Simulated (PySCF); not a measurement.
# BeNH3 (+2), an ion with solvent molecules: interaction energy

Aim: the interaction energy of `[Be+2]` with `N`.

Programs: PySCF 2.14.0. All values are calculated, for the isolated system unless a continuum is named. Atoms count from 0, parts from 1.

### Step 1. The system as given

5 atoms, charge 2, multiplicity 1; geometry: GFN2-xTB. Parts: 1 = atom 0, `[Be+2]`, charge 2; 2 = atoms 1–4, `N`, charge 0.

### Step 2. Geometry optimisation at PBE0-D3(BJ)/def2-SVPD

What the job is given:

```
{"job": {"xc": "PBE0", "basis": "def2-SVPD", "d3": "d3bj", "grid": 2, "kind": "geom", "shake": 0.01}, "charge": 2, "multiplicity": 1, "parts": [{"atoms": "0-0", "charge": 2, "multiplicity": 1}, {"atoms": "1-4", "charge": 0, "multiplicity": 1}]}
Be     0.797094     0.443800    -0.141124
N      2.042703    -0.331543     0.426579
H      2.751190     0.219989     1.011417
H      1.905022    -1.161576     1.090340
H      2.715119    -0.806973    -0.290637
```

The run is started by

```
$ OMP_NUM_THREADS=1 python cluster_run.py task.json out
```

This one command runs all jobs of the session in turn.

The program printed:

```text
step   0  E = -70.33597909  max force = 0.058465
step   1  E = -70.33610764  max force = 0.032442
step   2  E = -70.34054441  max force = 0.006122
step   3  E = -70.34134565  max force = 0.000817
step   4  E = -70.34135743  max force = 0.000235
optimisation converged
```

Run time: 3.5 s. Hardware: 1 thread of Arm Neoverse V1, shared host; peak memory 0.3 GiB.

The steps of the relaxation:

```csv
step,energy from step 0 (eV),largest force component (eV/Å)
0,0.0000,3.0064
1,-0.0035,1.6682
2,-0.1242,0.3148
3,-0.1460,0.0420
4,-0.1464,0.0121
```

Close pairs (by a distance rule), those that changed most:

```csv
bond,before (Å),after (Å),change (Å)
Be0–N1,1.573,1.633,+0.060
N1–H4,1.092,1.042,-0.050
N1–H3,1.072,1.042,-0.029
N1–H2,1.072,1.042,-0.029
```

The end geometry stands in the next job.

```csv
at the end point,value
point group (found at 0.08 Å tolerance),C3v
"rotational constants (GHz, main isotopes)","185.2, 26.547, 26.547"
```

Contacts at the end point (a selection, picked against the atoms' radii; other short pairs can be missing):

```csv
atoms,distance (Å),kind (by distance and angle),angle (°)
Be0···N1,1.63,bonding distance,–
Be0···H2,2.27,inside the van der Waals sum,–
Be0···H3,2.27,inside the van der Waals sum,–
Be0···H4,2.27,inside the van der Waals sum,–
```

Against the parts relaxed at this level the binding energy is -167.1 kcal/mol, without counterpoise.

### Step 3. Coupled-cluster interaction energy: CCSD(T) and MP2, 1.63 Å

What the job is given:

```
{"job": {"kind": "intercc", "basis": "aug-cc-pVDZ", "basis_large": "aug-cc-pVTZ"}, "charge": 2, "multiplicity": 1, "parts": [{"atoms": "0-0", "charge": 2, "multiplicity": 1}, {"atoms": "1-4", "charge": 0, "multiplicity": 1}]}
Be     1.075409     0.225853    -0.678449
N      2.084944    -0.351762     0.467708
H      2.537003     0.384218     1.051230
H      1.630752    -0.984862     1.160185
H      2.883093    -0.909810     0.095860
```

Method: CCSD(T)/aug-cc-pVDZ and MP2/aug-cc-pVTZ counterpoise interaction energy, frozen core, gas phase.

The program printed:

```text
part 1, own basis, geometry of the cluster
final grid: 11032 points
cycle   1  E = -13.6111127983  dE =  9.599e-01  |g| = 2.215e-02  |ddm| = 2.424e+00
cycle   2  E = -13.6111590404  dE = -4.624e-05  |g| = 1.887e-03  |ddm| = 2.655e-02
cycle   3  E = -13.6111594026  dE = -3.622e-07  |g| = 3.277e-05  |ddm| = 1.452e-03
cycle   4  E = -13.6111594027  dE = -1.114e-10  |g| = 3.243e-07  |ddm| = 4.931e-05
converged SCF energy = -13.6111594027

part 2, own basis, geometry of the cluster
final grid: 27112 points
cycle   1  E = -56.2027044812  dE = -2.281e-01  |g| = 2.296e-01  |ddm| = 3.084e+00
cycle   2  E = -56.2148310106  dE = -1.213e-02  |g| = 7.442e-02  |ddm| = 4.040e-01
cycle   3  E = -56.2159257392  dE = -1.095e-03  |g| = 2.480e-02  |ddm| = 1.179e-01
cycle   4  E = -56.2160878083  dE = -1.621e-04  |g| = 5.875e-03  |ddm| = 3.487e-02
cycle   5  E = -56.2161060877  dE = -1.828e-05  |g| = 1.326e-03  |ddm| = 1.095e-02
cycle   6  E = -56.2161078720  dE = -1.784e-06  |g| = 3.510e-04  |ddm| = 3.699e-03
cycle   7  E = -56.2161080028  dE = -1.308e-07  |g| = 5.429e-05  |ddm| = 1.343e-03
cycle   8  E = -56.2161080051  dE = -2.287e-09  |g| = 5.004e-06  |ddm| = 1.666e-04
cycle   9  E = -56.2161080051  dE = -1.681e-11  |g| = 5.758e-07  |ddm| = 2.454e-05
converged SCF energy = -56.2161080051

part 1, own basis, relaxed alone: E = -13.6111594027 (as before)

part 2, own basis, relaxed alone
final grid: 27112 points
cycle   1  E = -56.2068314798  dE = -1.647e-01  |g| = 2.306e-01  |ddm| = 3.160e+00
cycle   2  E = -56.2187283029  dE = -1.190e-02  |g| = 7.792e-02  |ddm| = 4.274e-01
cycle   3  E = -56.2199043066  dE = -1.176e-03  |g| = 2.437e-02  |ddm| = 1.235e-01
cycle   4  E = -56.2200605463  dE = -1.562e-04  |g| = 5.327e-03  |ddm| = 3.467e-02
cycle   5  E = -56.2200747259  dE = -1.418e-05  |g| = 1.121e-03  |ddm| = 9.638e-03
cycle   6  E = -56.2200759410  dE = -1.215e-06  |g| = 2.976e-04  |ddm| = 2.920e-03
cycle   7  E = -56.2200760375  dE = -9.649e-08  |g| = 5.268e-05  |ddm| = 1.101e-03
cycle   8  E = -56.2200760399  dE = -2.414e-09  |g| = 5.049e-06  |ddm| = 1.673e-04
cycle   9  E = -56.2200760399  dE = -1.762e-11  |g| = 6.410e-07  |ddm| = 2.473e-05
converged SCF energy = -56.2200760399

cluster
final grid: 3984 points
cycle   1  E = -70.0895602752  dE = -1.540e-01  |g| = 1.845e-01  |ddm| = 2.909e+00
cycle   2  E = -70.0979712011  dE = -8.411e-03  |g| = 7.081e-02  |ddm| = 6.501e-01
cycle   3  E = -70.0990903345  dE = -1.119e-03  |g| = 2.204e-02  |ddm| = 1.405e-01
cycle   4  E = -70.0992749506  dE = -1.846e-04  |g| = 4.919e-03  |ddm| = 8.052e-02
cycle   5  E = -70.0992883609  dE = -1.341e-05  |g| = 1.065e-03  |ddm| = 1.585e-02
cycle   6  E = -70.0992892396  dE = -8.788e-07  |g| = 1.582e-04  |ddm| = 5.079e-03
cycle   7  E = -70.0992892619  dE = -2.228e-08  |g| = 2.613e-05  |ddm| = 8.954e-04
cycle   8  E = -70.0992892625  dE = -5.926e-10  |g| = 2.586e-06  |ddm| = 1.662e-04
converged SCF energy = -70.0992892625

part 1 in the basis of the cluster
final grid: 3984 points
cycle   1  E = -13.6111648091  dE = -5.410e-06  |g| = 5.206e-04  |ddm| = 6.726e-02
cycle   2  E = -13.6111648250  dE = -1.597e-08  |g| = 3.640e-05  |ddm| = 2.761e-03
cycle   3  E = -13.6111648251  dE = -1.006e-10  |g| = 1.220e-06  |ddm| = 1.634e-04
converged SCF energy = -13.6111648251

part 2 in the basis of the cluster
final grid: 3984 points
cycle   1  E = -56.2161631807  dE = -5.543e-05  |g| = 1.560e-03  |ddm| = 3.555e-01
cycle   2  E = -56.2161639793  dE = -7.985e-07  |g| = 2.032e-04  |ddm| = 5.406e-02
cycle   3  E = -56.2161640031  dE = -2.382e-08  |g| = 2.112e-05  |ddm| = 1.250e-02
cycle   4  E = -56.2161640035  dE = -3.730e-10  |g| = 3.492e-06  |ddm| = 1.600e-03
converged SCF energy = -56.2161640035

Interaction energy (kcal/mol)
  counterpoise     -167.256
  uncorrected      -173.247
  dispersion part     0.000
  deformation         1.218
  binding          -166.037

Decomposition of the uncorrected value (kcal/mol)
  electrostatic    -112.798
  Pauli              44.829
  orbital          -102.728
  dispersion          0.000
  correlation        -2.551

Charge of each part in the cluster: 1.948 0.052
part 1 in the basis of the cluster: E(HF) = -13.610817597  E2 = -0.001387245  E(CCSD corr) = -0.001408241  (T) = -0.000000000
part 2 in the basis of the cluster: E(HF) = -56.202409039  E2 = -0.203009100  E(CCSD corr) = -0.218088869  (T) = -0.005892162
cluster: E(HF) = -70.080077540  E2 = -0.197717190  E(CCSD corr) = -0.212725672  (T) = -0.005012248

Counterpoise interaction energy (kcal/mol)
  hf_small                -167.452
  mp2_small               -163.260
  ccsd_small              -163.202
  ccsdt_small             -162.650
  hf_large                -170.658
  mp2_large               -167.256
  scs_mp2_large           -167.179
  mp2_limit               -167.588
  ccsdt_less_mp2             0.610
  ccsdt_limit_estimate    -166.978
  bsse_mp2_large             5.992
```

Run time: 11 s. Hardware: 1 thread of Arm Neoverse V1, shared host; peak memory 0.36 GiB.

Contacts at this geometry (a selection, picked against the atoms' radii; other short pairs can be missing):

```csv
atoms,distance (Å),kind (by distance and angle),angle (°)
Be0···N1,1.63,bonding distance,–
Be0···H2,2.27,inside the van der Waals sum,–
Be0···H3,2.27,inside the van der Waals sum,–
Be0···H4,2.27,inside the van der Waals sum,–
```

```csv
method,interaction energy (kcal/mol),"from CCSD(T), limit estimate (kcal/mol)"
HF/aug-cc-pVDZ,-167.45,-0.47
MP2/aug-cc-pVDZ,-163.26,+3.72
CCSD/aug-cc-pVDZ,-163.20,+3.78
CCSD(T)/aug-cc-pVDZ,-162.65,+4.33
HF/aug-cc-pVTZ,-170.66,-3.68
MP2/aug-cc-pVTZ,-167.26,-0.28
SCS-MP2/aug-cc-pVTZ,-167.18,-0.20
"MP2, extrapolated",-167.59,-0.61
"CCSD(T), limit estimate",-166.98,0
```

These energies keep the parts at their geometry in the cluster; deforming them to it costs 1.22 kcal/mol (MP2).

In this run the core of Be (1s) is correlated, in a basis without core functions; only the other cores are frozen.

### Step 4. Coupled-cluster interaction energy: CCSD(T) and MP2, 1.80 Å

What the job is given:

```
{"job": {"kind": "intercc", "basis": "aug-cc-pVDZ", "basis_large": "aug-cc-pVTZ"}, "charge": 2, "multiplicity": 1, "parts": [{"atoms": "0-0", "charge": 2, "multiplicity": 1}, {"atoms": "1-4", "charge": 0, "multiplicity": 1}]}
Be     1.075409     0.225853    -0.678449
N      2.185898    -0.409524     0.582324
H      2.637956     0.326456     1.165846
H      1.731706    -1.042624     1.274801
H      2.984047    -0.967572     0.210476
```

Level: CCSD(T)/aug-cc-pVDZ and MP2/aug-cc-pVTZ counterpoise interaction energy, frozen core, gas phase.

The program printed:

```text
part 1, own basis, geometry of the cluster: E = -13.6111594027 (as before)

part 2, own basis, geometry of the cluster: E = -56.2161080051 (as before)

part 1, own basis, relaxed alone: E = -13.6111594027 (as before)

part 2, own basis, relaxed alone: E = -56.2200760399 (as before)

cluster
final grid: 3984 points
cycle   1  E = -70.0785701778  dE = -1.358e-01  |g| = 1.561e-01  |ddm| = 2.109e+00
cycle   2  E = -70.0874339822  dE = -8.864e-03  |g| = 6.316e-02  |ddm| = 4.918e-01
cycle   3  E = -70.0886085263  dE = -1.175e-03  |g| = 2.376e-02  |ddm| = 1.401e-01
cycle   4  E = -70.0889018495  dE = -2.933e-04  |g| = 6.593e-03  |ddm| = 7.956e-02
cycle   5  E = -70.0889266243  dE = -2.477e-05  |g| = 1.416e-03  |ddm| = 1.935e-02
cycle   6  E = -70.0889284509  dE = -1.827e-06  |g| = 2.079e-04  |ddm| = 7.304e-03
cycle   7  E = -70.0889284878  dE = -3.693e-08  |g| = 3.086e-05  |ddm| = 1.065e-03
cycle   8  E = -70.0889284886  dE = -8.256e-10  |g| = 3.377e-06  |ddm| = 1.638e-04
converged SCF energy = -70.0889284886

part 1 in the basis of the cluster
final grid: 3984 points
cycle   1  E = -13.6111645979  dE = -5.199e-06  |g| = 4.981e-04  |ddm| = 5.367e-02
cycle   2  E = -13.6111646125  dE = -1.467e-08  |g| = 3.441e-05  |ddm| = 2.415e-03
cycle   3  E = -13.6111646126  dE = -9.060e-11  |g| = 1.188e-06  |ddm| = 1.530e-04
converged SCF energy = -13.6111646126

part 2 in the basis of the cluster
final grid: 3984 points
cycle   1  E = -56.2161648669  dE = -5.743e-05  |g| = 1.573e-03  |ddm| = 3.266e-01
cycle   2  E = -56.2161656550  dE = -7.881e-07  |g| = 2.010e-04  |ddm| = 3.563e-02
cycle   3  E = -56.2161656773  dE = -2.234e-08  |g| = 2.063e-05  |ddm| = 7.865e-03
cycle   4  E = -56.2161656777  dE = -3.509e-10  |g| = 2.915e-06  |ddm| = 1.142e-03
converged SCF energy = -56.2161656777

Interaction energy (kcal/mol)
  counterpoise     -162.058
  uncorrected      -167.272
  dispersion part     0.000
  deformation         1.218
  binding          -160.840

Decomposition of the uncorrected value (kcal/mol)
  electrostatic     -97.178
  Pauli              24.720
  orbital           -91.737
  dispersion          0.000
  correlation        -3.077

Charge of each part in the cluster: 1.941 0.059
part 1 in the basis of the cluster: E(HF) = -13.610814624  E2 = -0.000818935  E(CCSD corr) = -0.000815371  (T) = -0.000000000
part 2 in the basis of the cluster: E(HF) = -56.202429428  E2 = -0.202960690  E(CCSD corr) = -0.218045559  (T) = -0.005892355
cluster: E(HF) = -70.071291712  E2 = -0.199768624  E(CCSD corr) = -0.214943047  (T) = -0.005285178

Counterpoise interaction energy (kcal/mol)
  hf_small                -161.927
  mp2_small               -159.410
  ccsd_small              -159.469
  ccsdt_small             -159.088
  hf_large                -164.155
  mp2_large               -162.058
  scs_mp2_large           -162.220
  mp2_limit               -162.235
  ccsdt_less_mp2             0.323
  ccsdt_limit_estimate    -161.912
  bsse_mp2_large             5.214
```

Wall time 10 s (1 thread of Arm Neoverse V1, shared host); peak memory 0.36 GiB.

Contacts at this geometry (a selection, picked against the atoms' radii; other short pairs can be missing):

```csv
atoms,distance (Å),kind (by distance and angle),angle (°)
Be0···N1,1.80,bonding distance,–
```

Differences are taken before rounding.

```csv
method,interaction energy (kcal/mol),"from CCSD(T), limit estimate (kcal/mol)"
HF/aug-cc-pVDZ,-161.93,-0.02
MP2/aug-cc-pVDZ,-159.41,+2.50
CCSD/aug-cc-pVDZ,-159.47,+2.44
CCSD(T)/aug-cc-pVDZ,-159.09,+2.82
HF/aug-cc-pVTZ,-164.16,-2.24
MP2/aug-cc-pVTZ,-162.06,-0.15
SCS-MP2/aug-cc-pVTZ,-162.22,-0.31
"MP2, extrapolated",-162.24,-0.32
"CCSD(T), limit estimate",-161.91,0
```

These energies keep the parts at their geometry in the cluster; deforming them to it costs 1.22 kcal/mol (MP2).

In this run the core of Be (1s) is correlated, in a basis without core functions; only the other cores are frozen.

### Step 5. Coupled-cluster interaction energy: CCSD(T) and MP2, 1.55 Å

What the job is given:

```
{"job": {"kind": "intercc", "basis": "aug-cc-pVDZ", "basis_large": "aug-cc-pVTZ"}, "charge": 2, "multiplicity": 1, "parts": [{"atoms": "0-0", "charge": 2, "multiplicity": 1}, {"atoms": "1-4", "charge": 0, "multiplicity": 1}]}
Be     1.075409     0.225853    -0.678449
N      2.034467    -0.322881     0.410400
H      2.486526     0.413099     0.993922
H      1.580275    -0.955981     1.102877
H      2.832616    -0.880929     0.038552
```

Level: CCSD(T)/aug-cc-pVDZ and MP2/aug-cc-pVTZ counterpoise interaction energy, frozen core, gas phase.

The program printed:

```text
part 1, own basis, geometry of the cluster: E = -13.6111594027 (as before)

part 2, own basis, geometry of the cluster: E = -56.2161080051 (as before)

part 1, own basis, relaxed alone: E = -13.6111594027 (as before)

part 2, own basis, relaxed alone: E = -56.2200760399 (as before)

cluster
final grid: 3984 points
cycle   1  E = -70.0885684116  dE = -1.648e-01  |g| = 2.046e-01  |ddm| = 3.273e+00
cycle   2  E = -70.0971662294  dE = -8.598e-03  |g| = 7.730e-02  |ddm| = 7.174e-01
cycle   3  E = -70.0983860304  dE = -1.220e-03  |g| = 2.100e-02  |ddm| = 1.441e-01
cycle   4  E = -70.0985257758  dE = -1.397e-04  |g| = 4.056e-03  |ddm| = 7.768e-02
cycle   5  E = -70.0985343428  dE = -8.567e-06  |g| = 8.372e-04  |ddm| = 1.421e-02
cycle   6  E = -70.0985348019  dE = -4.591e-07  |g| = 1.229e-04  |ddm| = 3.548e-03
cycle   7  E = -70.0985348156  dE = -1.374e-08  |g| = 2.350e-05  |ddm| = 7.021e-04
cycle   8  E = -70.0985348161  dE = -4.963e-10  |g| = 2.331e-06  |ddm| = 1.608e-04
converged SCF energy = -70.0985348161

part 1 in the basis of the cluster
final grid: 3984 points
cycle   1  E = -13.6111649036  dE = -5.504e-06  |g| = 5.265e-04  |ddm| = 7.424e-02
cycle   2  E = -13.6111649199  dE = -1.630e-08  |g| = 3.714e-05  |ddm| = 2.958e-03
cycle   3  E = -13.6111649200  dE = -1.045e-10  |g| = 1.233e-06  |ddm| = 1.712e-04
converged SCF energy = -13.6111649200

part 2 in the basis of the cluster
final grid: 3984 points
cycle   1  E = -56.2161620865  dE = -5.412e-05  |g| = 1.529e-03  |ddm| = 4.084e-01
cycle   2  E = -56.2161628870  dE = -8.005e-07  |g| = 2.022e-04  |ddm| = 6.499e-02
cycle   3  E = -56.2161629115  dE = -2.454e-08  |g| = 2.140e-05  |ddm| = 1.429e-02
cycle   4  E = -56.2161629119  dE = -3.809e-10  |g| = 4.180e-06  |ddm| = 1.639e-03
converged SCF energy = -56.2161629119

Interaction energy (kcal/mol)
  counterpoise     -166.238
  uncorrected      -172.558
  dispersion part     0.000
  deformation         1.218
  binding          -165.019

Decomposition of the uncorrected value (kcal/mol)
  electrostatic    -121.062
  Pauli              60.488
  orbital          -109.649
  dispersion          0.000
  correlation        -2.335

Charge of each part in the cluster: 1.951 0.049
part 1 in the basis of the cluster: E(HF) = -13.610819217  E2 = -0.001986954  E(CCSD corr) = -0.002047625  (T) = -0.000000000
part 2 in the basis of the cluster: E(HF) = -56.202424210  E2 = -0.203013540  E(CCSD corr) = -0.218097340  (T) = -0.005890707
cluster: E(HF) = -70.078579414  E2 = -0.197062184  E(CCSD corr) = -0.212030751  (T) = -0.004888090

Counterpoise interaction energy (kcal/mol)
  hf_small                -166.501
  mp2_small               -161.519
  ccsd_small              -161.409
  ccsdt_small             -160.780
  hf_large                -170.185
  mp2_large               -166.238
  scs_mp2_large           -166.025
  mp2_limit               -166.673
  ccsdt_less_mp2             0.740
  ccsdt_limit_estimate    -165.934
  bsse_mp2_large             6.320
```

Wall time 10 s (1 thread of Arm Neoverse V1, shared host); peak memory 0.38 GiB.

Contacts at this geometry (a selection, picked against the atoms' radii; other short pairs can be missing):

```csv
atoms,distance (Å),kind (by distance and angle),angle (°)
Be0···N1,1.55,bonding distance,–
Be0···H2,2.20,inside the van der Waals sum,–
Be0···H3,2.20,inside the van der Waals sum,–
Be0···H4,2.20,inside the van der Waals sum,–
```

Differences are taken before rounding.

```csv
method,interaction energy (kcal/mol),"from CCSD(T), limit estimate (kcal/mol)"
HF/aug-cc-pVDZ,-166.50,-0.57
MP2/aug-cc-pVDZ,-161.52,+4.41
CCSD/aug-cc-pVDZ,-161.41,+4.52
CCSD(T)/aug-cc-pVDZ,-160.78,+5.15
HF/aug-cc-pVTZ,-170.19,-4.25
MP2/aug-cc-pVTZ,-166.24,-0.30
SCS-MP2/aug-cc-pVTZ,-166.03,-0.09
"MP2, extrapolated",-166.67,-0.74
"CCSD(T), limit estimate",-165.93,0
```

These energies keep the parts at their geometry in the cluster; deforming them to it costs 1.22 kcal/mol (MP2).

In this run the core of Be (1s) is correlated, in a basis without core functions; only the other cores are frozen.

### Step 6. Coupled-cluster interaction energy: CCSD(T) and MP2, 2.04 Å

What the job is given:

```
{"job": {"kind": "intercc", "basis": "aug-cc-pVDZ", "basis_large": "aug-cc-pVTZ"}, "charge": 2, "multiplicity": 1, "parts": [{"atoms": "0-0", "charge": 2, "multiplicity": 1}, {"atoms": "1-4", "charge": 0, "multiplicity": 1}]}
Be     1.075409     0.225853    -0.678449
N      2.337328    -0.496166     0.754247
H      2.789387     0.239814     1.337769
H      1.883136    -1.129266     1.446724
H      3.135477    -1.054214     0.382399
```

Method: CCSD(T)/aug-cc-pVDZ and MP2/aug-cc-pVTZ counterpoise interaction energy, frozen core, gas phase.

The program printed:

```text
part 1, own basis, geometry of the cluster: E = -13.6111594027 (as before)

part 2, own basis, geometry of the cluster: E = -56.2161080051 (as before)

part 1, own basis, relaxed alone: E = -13.6111594027 (as before)

part 2, own basis, relaxed alone: E = -56.2200760399 (as before)

cluster
final grid: 3984 points
cycle   1  E = -70.0473253516  dE = -1.130e-01  |g| = 1.328e-01  |ddm| = 1.365e+00
cycle   2  E = -70.0576157929  dE = -1.029e-02  |g| = 5.958e-02  |ddm| = 3.857e-01
cycle   3  E = -70.0592709494  dE = -1.655e-03  |g| = 2.444e-02  |ddm| = 1.535e-01
cycle   4  E = -70.0596996850  dE = -4.287e-04  |g| = 8.721e-03  |ddm| = 8.375e-02
cycle   5  E = -70.0597400518  dE = -4.037e-05  |g| = 1.745e-03  |ddm| = 2.417e-02
cycle   6  E = -70.0597431543  dE = -3.103e-06  |g| = 2.717e-04  |ddm| = 8.652e-03
cycle   7  E = -70.0597432196  dE = -6.530e-08  |g| = 4.076e-05  |ddm| = 1.384e-03
cycle   8  E = -70.0597432211  dE = -1.489e-09  |g| = 6.204e-06  |ddm| = 1.984e-04
cycle   9  E = -70.0597432211  dE = -1.833e-11  |g| = 1.291e-06  |ddm| = 2.181e-05
converged SCF energy = -70.0597432211

part 1 in the basis of the cluster
final grid: 3984 points
cycle   1  E = -13.6111640011  dE = -4.601e-06  |g| = 4.443e-04  |ddm| = 4.638e-02
cycle   2  E = -13.6111640132  dE = -1.208e-08  |g| = 3.016e-05  |ddm| = 2.093e-03
cycle   3  E = -13.6111640133  dE = -7.155e-11  |g| = 1.048e-06  |ddm| = 1.286e-04
converged SCF energy = -13.6111640133

part 2 in the basis of the cluster
final grid: 3984 points
cycle   1  E = -56.2161573347  dE = -5.006e-05  |g| = 1.419e-03  |ddm| = 2.591e-01
cycle   2  E = -56.2161580528  dE = -7.182e-07  |g| = 1.872e-04  |ddm| = 2.541e-02
cycle   3  E = -56.2161580737  dE = -2.084e-08  |g| = 1.979e-05  |ddm| = 3.906e-03
cycle   4  E = -56.2161580740  dE = -3.203e-10  |g| = 2.300e-06  |ddm| = 3.186e-04
converged SCF energy = -56.2161580740

Interaction energy (kcal/mol)
  counterpoise     -146.072
  uncorrected      -149.906
  dispersion part     0.000
  deformation         1.218
  binding          -144.853

Decomposition of the uncorrected value (kcal/mol)
  electrostatic     -77.320
  Pauli              10.122
  orbital           -78.683
  dispersion          0.000
  correlation        -4.025

Charge of each part in the cluster: 1.931 0.069
part 1 in the basis of the cluster: E(HF) = -13.610811626  E2 = -0.000558679  E(CCSD corr) = -0.000546573  (T) = 0.000000000
part 2 in the basis of the cluster: E(HF) = -56.202420349  E2 = -0.202745952  E(CCSD corr) = -0.217859221  (T) = -0.005872173
cluster: E(HF) = -70.043985872  E2 = -0.203642800  E(CCSD corr) = -0.219148870  (T) = -0.005761319

Counterpoise interaction energy (kcal/mol)
  hf_small                -144.800
  mp2_small               -145.012
  ccsd_small              -145.267
  ccsdt_small             -145.197
  hf_large                -145.846
  mp2_large               -146.071
  scs_mp2_large           -146.529
  mp2_limit               -146.077
  ccsdt_less_mp2            -0.184
  ccsdt_limit_estimate    -146.261
  bsse_mp2_large             3.834
```

Run time: 10 s. Hardware: 1 thread of Arm Neoverse V1, shared host; peak memory 0.38 GiB.

Contacts at this geometry (a selection, picked against the atoms' radii; other short pairs can be missing):

```csv
atoms,distance (Å),kind (by distance and angle),angle (°)
Be0···N1,2.04,coordination,–
```

```csv
method,interaction energy (kcal/mol),"from CCSD(T), limit estimate (kcal/mol)"
HF/aug-cc-pVDZ,-144.80,+1.46
MP2/aug-cc-pVDZ,-145.01,+1.25
CCSD/aug-cc-pVDZ,-145.27,+0.99
CCSD(T)/aug-cc-pVDZ,-145.20,+1.06
HF/aug-cc-pVTZ,-145.85,+0.41
MP2/aug-cc-pVTZ,-146.07,+0.19
SCS-MP2/aug-cc-pVTZ,-146.53,-0.27
"MP2, extrapolated",-146.08,+0.18
"CCSD(T), limit estimate",-146.26,0
```

These energies keep the parts at their geometry in the cluster; deforming them to it costs 1.22 kcal/mol (MP2).

In this run the core of Be (1s) is correlated, in a basis without core functions; only the other cores are frozen.

[end of part 1 of 2]
